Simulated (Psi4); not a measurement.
# SeO2 (SMILES O=[Se]=O) at HF/cc-pV5Z (density fitting, sweep point 4)

Aim: the energy change on altering one bond length of SeO2 at HF/cc-pV5Z (density fitting, sweep point 4), from 2 runs. The job is set up through a Python script.

The results are computed with Psi4 1.11.

## 1. The system as given

SeO2: 3 atoms, total charge 0, spin state singlet. SMILES: `O=[Se]=O`. The shape comes from GFN2-xTB, which is rough for such elements, and wasn't checked as a minimum.

Bond lengths: O1–Se2 1.567 Å, Se2–O3 1.568 Å. Angles: O1–Se2–O3 109.3°.

## 2. A single-point energy at HF/cc-pV5Z (density fitting, sweep point 4)

Input file run.py:

```python
import psi4

psi4.set_memory('1600 MB')
psi4.set_num_threads(1)
psi4.core.set_output_file('o2se.out', False)

m = psi4.geometry("""
0 1
O      0.451050    -1.230020     0.101400
Se    -0.535420    -0.070350    -0.271180
O      0.084370     1.300380     0.169780
units angstrom
symmetry c1
""")

psi4.set_options({
    'basis': 'cc-pV5Z',
    'reference': 'rhf',
    'puream': True,
    'scf_type': 'df',
})

E = psi4.energy("hf")
print('E =', round(E, 9))
```

Started as:

```console
$ python run.py
```

o2se.out (excerpt; [...] marks lines left out):

```text
[...]
  Running in c1 symmetry.
[...]
  Nuclear repulsion =  196.889008916943112
[...]
  Multiplicity = 1
[...]
  Nalpha       = 25
  Nbeta        = 25
[...]
    Number of basis functions: 286
[...]
   @DF-RHF iter   1: -2549.09740510586380   -2.70231e+00   8.19571e-03 DIIS/ADIIS
[...]
   @DF-RHF iter   8: -2549.59191954991547   -1.84690e-07   3.43827e-07 DIIS
[...]
    Orbital Energies [Eh]
    ---------------------
    Doubly Occupied:
       1A   -461.003793     2A    -60.798794     3A    -54.401219
       4A    -54.398909     5A    -54.398665     6A    -20.597789
       7A    -20.597761     8A     -9.067181     9A     -6.802318
      10A     -6.795798    11A     -6.794052    12A     -2.794514
      13A     -2.792152    14A     -2.787343    15A     -2.787170
      16A     -2.782400    17A     -1.421837    18A     -1.328976
      19A     -0.852140    20A     -0.641752    21A     -0.639551
      22A     -0.606869    23A     -0.510759    24A     -0.481368
      25A     -0.481030
[...]
  @DF-RHF Final Energy: -2549.59191954991547
   => Energetics <=
    Nuclear Repulsion Energy =            196.8890089169431121
    One-Electron Energy =               -3939.8338588388164681
    Two-Electron Energy =                1193.3529303719578820
    Total Energy =                      -2549.5919195499154739
[...]
 Multipole Moments:
 ------------------------------------------------------------------------------------
     Multipole            Electronic (a.u.)      Nuclear  (a.u.)        Total (a.u.)
 ------------------------------------------------------------------------------------
 L = 1.  Multiply by 2.5417464519 to convert [e a0] to [Debye]
 Dipole X            :         -4.2983440            2.9036772           -1.3946667
 Dipole Y            :         -0.5062430            0.3417162           -0.1645268
 Dipole Z            :         -0.0000000            0.0000000           -0.0000000
 Magnitude           :                                                    1.4043377
[...]
```

The script printed:

```text
E = -2549.59191955
```

Run time: 7.8 s. Hardware: 1 thread of AMD EPYC 9R45 (Zen 5), shared host; peak memory 1.5 GiB.

## 3. The distorted shape at the same level

Input file job.py:

```python
import psi4

psi4.set_memory(1600000000)
psi4.set_num_threads(1)
psi4.core.set_output_file('output.dat', False)

geom = psi4.geometry("""
0 1
O      0.944276    -1.809844     0.287687
Se    -0.535420    -0.070350    -0.271180
O      0.084370     1.300380     0.169780
symmetry c1
""")

options = {'basis': 'cc-pV5Z', 'puream': True, 'scf_type': 'df'}
psi4.set_options(options)

E, wfn = psi4.energy('scf', molecule=geom, return_wfn=True)
print(f'scf energy: {E:.10f} Eh')
```

Started as:

```console
$ python job.py
```

output.dat (excerpt; [...] marks lines left out):

```text
[...]
  Running in c1 symmetry.
[...]
  Nuclear repulsion =  163.526378109984648
[...]
  Multiplicity = 1
[...]
  Nalpha       = 25
  Nbeta        = 25
[...]
    Number of basis functions: 286
[...]
   @DF-RHF iter   1: -2548.63523265855338   -3.21309e+00   8.41567e-03 DIIS/ADIIS
[...]
   @DF-RHF iter  15: -2549.41962712426994   -2.49683e-07   3.05055e-07 DIIS
[...]
    Orbital Energies [Eh]
    ---------------------
    Doubly Occupied:
       1A   -460.988425     2A    -60.786177     3A    -54.388210
       4A    -54.386056     5A    -54.385501     6A    -20.657619
       7A    -20.613927     8A     -9.051045     9A     -6.786617
      10A     -6.780067    11A     -6.775286    12A     -2.779353
      13A     -2.776352    14A     -2.769554    15A     -2.763647
      16A     -2.762926    17A     -1.413372    18A     -1.197202
      19A     -0.887691    20A     -0.636766    21A     -0.619811
      22A     -0.567902    23A     -0.497918    24A     -0.494296
      25A     -0.393615
[...]
  @DF-RHF Final Energy: -2549.41962712426994
   => Energetics <=
    Nuclear Repulsion Energy =            163.5263781099846483
    One-Electron Energy =               -3873.5744233671966867
    Two-Electron Energy =                1160.6284181329419880
    Total Energy =                      -2549.4196271242699368
[...]
 Multipole Moments:
 ------------------------------------------------------------------------------------
     Multipole            Electronic (a.u.)      Nuclear  (a.u.)        Total (a.u.)
 ------------------------------------------------------------------------------------
 L = 1.  Multiply by 2.5417464519 to convert [e a0] to [Debye]
 Dipole X            :         -5.0322362            3.7499548           -1.2822814
 Dipole Y            :          0.8403181           -0.5970464            0.2432717
 Dipole Z            :          0.0000000           -0.0000000            0.0000000
 Magnitude           :                                                    1.3051539
[...]
```

The script printed:

```text
scf energy: -2549.4196271243 Eh
```

Wall time 8.7 s (1 thread of AMD EPYC 9R45 (Zen 5), shared host); peak memory 1.5 GiB.

## 4. What came out

At HF/cc-pV5Z (density fitting, sweep point 4):

| quantity | value |
| --- | --- |
| first shape: total energy | -2549.59192 Eh |
| first shape: dipole moment | 3.57 D |
| first shape: HOMO energy | -13.09 eV |
| first shape: LUMO energy | -0.67 eV |
| first shape: HOMO–LUMO gap | 12.42 eV |
| distorted shape: total energy | -2549.41963 Eh |
| distorted shape: dipole moment | 3.32 D |
| distorted shape: HOMO energy | -10.71 eV |
| distorted shape: LUMO energy | -1.82 eV |
| distorted shape: HOMO–LUMO gap | 8.89 eV |
| energy change with the O1–Se2 bond stretched from 1.567 to 2.351 Å | 4.688 eV |

**Reading.** With the O1–Se2 bond stretched from 1.567 to 2.351 Å the energy rises by 4.69 eV (452 kJ/mol). The first shape isn't relaxed at this level, so the change isn't measured from a minimum. A restricted reference can't describe the breaking bond well at this length.
